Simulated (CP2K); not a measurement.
# CH3Cl3Si (methyltrichlorosilane): wB97X/cc-pVDZ

Aim: the energy change on altering one bond length of CH3Cl3Si (methyltrichlorosilane) at wB97X/cc-pVDZ, from 2 runs. 

The results are computed with CP2K 2026.2.

## 1. The system as given

CH3Cl3Si has 8 atoms, charge 0, and is taken as a singlet. As SMILES, `C[Si](Cl)(Cl)Cl`. Geometry: relaxed at PBE0-D4/def2-TZVP.

Bond lengths: C1–Si2 1.841 Å, Si2–Cl3 2.039 Å, Si2–Cl4 2.039 Å, Si2–Cl5 2.039 Å, C1–H6 1.092 Å, C1–H7 1.092 Å, C1–H8 1.092 Å. Some angles: C1–Si2–Cl3 110.7°, C1–Si2–Cl4 110.7°, C1–Si2–Cl5 110.6°, Cl3–Si2–Cl4 108.3°, Cl3–Si2–Cl5 108.3°, Cl4–Si2–Cl5 108.3°, Si2–C1–H6 110.0°, Si2–C1–H7 110.0°, Si2–C1–H8 110.0°, H6–C1–H7 109.0°.

## 2. A single-point energy at wB97X/cc-pVDZ

The input, qs.inp:

```
&GLOBAL
   PROJECT qs
   RUN_TYPE ENERGY
   PRINT_LEVEL MEDIUM
&END

&FORCE_EVAL
   METHOD Quickstep
   &DFT
      BASIS_SET_FILE_NAME ./cc_pvdz.basis
      POTENTIAL_FILE_NAME POTENTIAL
      CHARGE 0
      MULTIPLICITY 1
      &QS
         METHOD GAPW
         EPS_DEFAULT 1.0E-10
      &END
      &MGRID
         CUTOFF 280
         REL_CUTOFF 50
         NGRIDS 4
      &END
      &POISSON
         PERIODIC NONE
         POISSON_SOLVER MULTIPOLE
      &END
      &SCF
         SCF_GUESS ATOMIC
         EPS_SCF 1.0E-07
         MAX_SCF 100
         ADDED_MOS 5
         &DIAGONALIZATION
            ALGORITHM STANDARD
         &END
         &MIXING
            METHOD DIRECT_P_MIXING
            ALPHA 0.4
         &END
      &END
      &XC
         &XC_FUNCTIONAL
            &HYB_GGA_XC_WB97X
            &END
         &END
         &HF
            FRACTION 1.0
            &SCREENING
               EPS_SCHWARZ 1.0E-10
               SCREEN_ON_INITIAL_P F
            &END
            &INTERACTION_POTENTIAL
               POTENTIAL_TYPE MIX_CL
               SCALE_COULOMB 0.157706
               SCALE_LONGRANGE 0.842294
               OMEGA 0.3
            &END
            &MEMORY
               MAX_MEMORY 1050
            &END
         &END
      &END
      &PRINT
         &MOMENTS
            PERIODIC F
            REFERENCE COM
            MAX_MOMENT 1
         &END
         &MO ON
            ENERGIES T
            OCCUPATION_NUMBERS T
            NDIGITS 6
            &EACH
               QS_SCF 0
            &END
            ADD_LAST NUMERIC
         &END
         &LOWDIN ON
         &END
         &HIRSHFELD OFF
         &END
         &MO_MOLDEN ON
            NDIGITS 8
         &END
      &END
   &END
   &SUBSYS
      &CELL
         ABC [angstrom] 11 10.6 11.1
         PERIODIC NONE
      &END
      &COORD
         C     -0.728900    -0.279600     0.686100
         Si     0.568900     0.197900    -0.528700
         Cl     2.360400    -0.640000    -0.033600
         Cl     0.065900    -0.429500    -2.402200
         Cl     0.801200     2.223000    -0.573800
         H     -0.844500    -1.365200     0.700800
         H     -0.448300     0.061100     1.684800
         H     -1.682600     0.175200     0.410800
      &END
      &TOPOLOGY
         &CENTER_COORDINATES
         &END
      &END
      &KIND C
         BASIS_SET cc-pVDZ
         POTENTIAL ALL
         LEBEDEV_GRID 194
         RADIAL_GRID 100
      &END
      &KIND Si
         BASIS_SET cc-pVDZ
         POTENTIAL ALL
         LEBEDEV_GRID 194
         RADIAL_GRID 100
      &END
      &KIND Cl
         BASIS_SET cc-pVDZ
         POTENTIAL ALL
         LEBEDEV_GRID 194
         RADIAL_GRID 100
      &END
      &KIND H
         BASIS_SET cc-pVDZ
         POTENTIAL ALL
         LEBEDEV_GRID 194
         RADIAL_GRID 100
      &END
   &END
&END
```

Run with:

```
$ OMP_NUM_THREADS=1 cp2k.psmp -i qs.inp -o qs.out
```

Standard output (excerpt; [...] marks lines left out):

```text
CP2K| version string:                                       CP2K version 2026.2
[...]
 GLOBAL| Method name                                                        CP2K
[...]
 GLOBAL| Run type                                                         ENERGY
[...]
 DFT| Spin restricted Kohn-Sham (RKS) calculation                            RKS
 DFT| Multiplicity                                                             1
[...]
 DFT| Charge                                                                   0
[...]
 FUNCTIONAL| HYB_GGA_XC_WB97X:
[...]
 QS| Method:                                                                GAPW
[...]
 QS| Density cutoff [a.u.]:                                                140.0
[...]
 QS| Relative density cutoff [a.u.]:                                        25.0
[...]
                             - Atoms:                                          8
[...]
                             - Spherical basis functions:                    101
[...]
 Number of electrons:                                                         74
[...]
     1 P_Mix/Diag. 0.40E+00   20.6     0.94858227     -1711.0048248973 -1.71E+03
[...]
    16 DIIS/Diag.  0.58E-07    1.1     0.00000005     -1710.1642096680 -1.14E-12
  *** SCF run converged in    16 steps ***
[...]
  Overlap energy of the core charge distribution:               0.00000255071914
  Self energy of the core charge distribution:               -755.53185493051467
  Core Hamiltonian energy:                                   -964.42507323991072
  Hartree energy:                                             184.11302072632245
  Exchange-correlation energy:                                -10.69516111464693
  Hartree-Fock Exchange energy:                               -27.23693766097753
[...]
                     Mulliken Population Analysis
 #  Atom  Element  Kind  Atomic population                           Net charge
       1     C        1          6.202052                             -0.202052
       2     Si       2         13.502786                              0.497214
       3     Cl       3         17.177610                             -0.177610
       4     Cl       3         17.177384                             -0.177384
       5     Cl       3         17.176496                             -0.176496
       6     H        4          0.921618                              0.078382
       7     H        4          0.921132                              0.078868
       8     H        4          0.920922                              0.079078
 # Total charge                             74.000000                  0.000000
[...]
  Dipole moment [Debye]
    X= -0.1601014E+01 Y= -0.5791711E+00 Z=  0.1494680E+01  Total=      2.2655585
 ENERGY| Total FORCE_EVAL ( QS ) energy [hartree]          -1710.164209668023432
[...]
```

It took 39 s on 1 thread of Arm Neoverse V2, shared host; peak memory 0.78 GiB.

## 3. The distorted shape at the same level

The input, mol.inp:

```
&GLOBAL
  PROJECT_NAME mol
  RUN_TYPE ENERGY
  PRINT_LEVEL MEDIUM
&END GLOBAL

&FORCE_EVAL
  METHOD QUICKSTEP
  &DFT
    BASIS_SET_FILE_NAME ./cc_pvdz.basis
    POTENTIAL_FILE_NAME POTENTIAL
    &QS
      METHOD GAPW
      EPS_DEFAULT 1.0E-10
    &END QS
    # plane-wave cutoff in Ry
    &MGRID
      CUTOFF 280
      REL_CUTOFF 50
      NGRIDS 4
    &END MGRID
    &POISSON
      PERIODIC NONE
      POISSON_SOLVER MULTIPOLE
    &END POISSON
    # SCF settings
    &SCF
      SCF_GUESS ATOMIC
      EPS_SCF 1.0E-07
      MAX_SCF 150
      ADDED_MOS 5
      &DIAGONALIZATION
        ALGORITHM STANDARD
      &END DIAGONALIZATION
      &MIXING
        METHOD DIRECT_P_MIXING
        ALPHA 0.4
      &END MIXING
    &END SCF
    # functional
    &XC
      &XC_FUNCTIONAL
        &HYB_GGA_XC_WB97X
        &END HYB_GGA_XC_WB97X
      &END XC_FUNCTIONAL
      # exact exchange
      &HF
        FRACTION 1.0
        &SCREENING
          EPS_SCHWARZ 1.0E-10
        &END SCREENING
        &INTERACTION_POTENTIAL
          POTENTIAL_TYPE MIX_CL
          SCALE_COULOMB 0.157706
          SCALE_LONGRANGE 0.842294
          OMEGA 0.3
        &END INTERACTION_POTENTIAL
        &MEMORY
          MAX_MEMORY 1050
        &END MEMORY
      &END HF
    &END XC
    &PRINT
      &MOMENTS
        PERIODIC F
        REFERENCE COM
        MAX_MOMENT 1
      &END MOMENTS
      &MO ON
        ENERGIES T
        OCCUPATION_NUMBERS T
        NDIGITS 6
        &EACH
          QS_SCF 0
        &END EACH
        ADD_LAST NUMERIC
      &END MO
      &LOWDIN ON
      &END LOWDIN
      &HIRSHFELD OFF
      &END HIRSHFELD
    &END PRINT
  &END DFT
  # atoms, cell and kinds
  &SUBSYS
    # vacuum box
    &CELL
      ABC 11 10.6 12.6
      PERIODIC NONE
    &END CELL
    &COORD
      C     -0.326503     0.222316     2.184889
      Si     0.971297     0.699816     0.970089
      Cl     2.762797    -0.138084     1.465189
      Cl     0.065900    -0.429500    -2.402200
      Cl     1.203597     2.724916     0.924989
      H     -0.442103    -0.863284     2.199589
      H     -0.045903     0.563016     3.183589
      H     -1.280203     0.677116     1.909589
    &END COORD
    &TOPOLOGY
      &CENTER_COORDINATES
      &END CENTER_COORDINATES
    &END TOPOLOGY
    &KIND C
      BASIS_SET cc-pVDZ
      POTENTIAL ALL
      LEBEDEV_GRID 194
      RADIAL_GRID 100
    &END KIND
    &KIND Si
      BASIS_SET cc-pVDZ
      POTENTIAL ALL
      LEBEDEV_GRID 194
      RADIAL_GRID 100
    &END KIND
    &KIND Cl
      BASIS_SET cc-pVDZ
      POTENTIAL ALL
      LEBEDEV_GRID 194
      RADIAL_GRID 100
    &END KIND
    &KIND H
      BASIS_SET cc-pVDZ
      POTENTIAL ALL
      LEBEDEV_GRID 194
      RADIAL_GRID 100
    &END KIND
  &END SUBSYS
&END FORCE_EVAL
```

Run with:

```
$ OMP_NUM_THREADS=1 cp2k.psmp -i mol.inp -o mol.out
```

Standard output (excerpt; [...] marks lines left out):

```text
CP2K| version string:                                       CP2K version 2026.2
[...]
 GLOBAL| Method name                                                        CP2K
[...]
 GLOBAL| Run type                                                         ENERGY
[...]
 DFT| Spin restricted Kohn-Sham (RKS) calculation                            RKS
 DFT| Multiplicity                                                             1
[...]
 DFT| Charge                                                                   0
[...]
 FUNCTIONAL| HYB_GGA_XC_WB97X:
[...]
 QS| Method:                                                                GAPW
[...]
 QS| Density cutoff [a.u.]:                                                140.0
[...]
 QS| Relative density cutoff [a.u.]:                                        25.0
[...]
                             - Atoms:                                          8
[...]
                             - Spherical basis functions:                    101
[...]
 Number of electrons:                                                         74
[...]
     1 P_Mix/Diag. 0.40E+00   18.2     0.94116013     -1710.5134204766 -1.71E+03
[...]
    24 DIIS/Diag.  0.77E-07    1.2     0.00000007     -1710.0041357465  1.14E-12
  *** SCF run converged in    24 steps ***
[...]
  Overlap energy of the core charge distribution:               0.00000254149890
  Self energy of the core charge distribution:               -755.53185493051467
  Core Hamiltonian energy:                                   -964.73586640676911
  Hartree energy:                                             184.39643955346332
  Exchange-correlation energy:                                -10.56230258913335
  Hartree-Fock Exchange energy:                               -27.16902319761905
[...]
  Dipole moment [Debye]
    X=  0.3213703E+00 Y=  0.1818579E+01 Z=  0.8592883E+01  Total=      8.7890922
 ENERGY| Total FORCE_EVAL ( QS ) energy [hartree]          -1710.004135746477914
[...]
```

Wall time 46 s (1 thread of Arm Neoverse V2, shared host); peak memory 0.81 GiB.

## 4. What came out

Level: wB97X/cc-pVDZ.

```
                                                           quantity           value
                                          first shape: total energy  -1710.16421 Eh
                                         first shape: dipole moment          2.27 D
                                           first shape: HOMO energy       -11.52 eV
                                           first shape: LUMO energy         2.66 eV
                                         first shape: HOMO–LUMO gap        14.18 eV
                                      distorted shape: total energy  -1710.00414 Eh
                                     distorted shape: dipole moment          8.79 D
                                       distorted shape: HOMO energy        -9.14 eV
                                       distorted shape: LUMO energy        -3.04 eV
                                     distorted shape: HOMO–LUMO gap         6.10 eV
energy change with the Si2–Cl4 bond stretched from 2.039 to 3.670 Å        4.356 eV
```

With the Si2–Cl4 bond stretched from 2.039 to 3.670 Å the energy rises by 4.36 eV (100 kcal/mol). The first shape isn't relaxed at this level, so the change isn't measured from a minimum. A restricted reference can't describe the breaking bond well at this length.
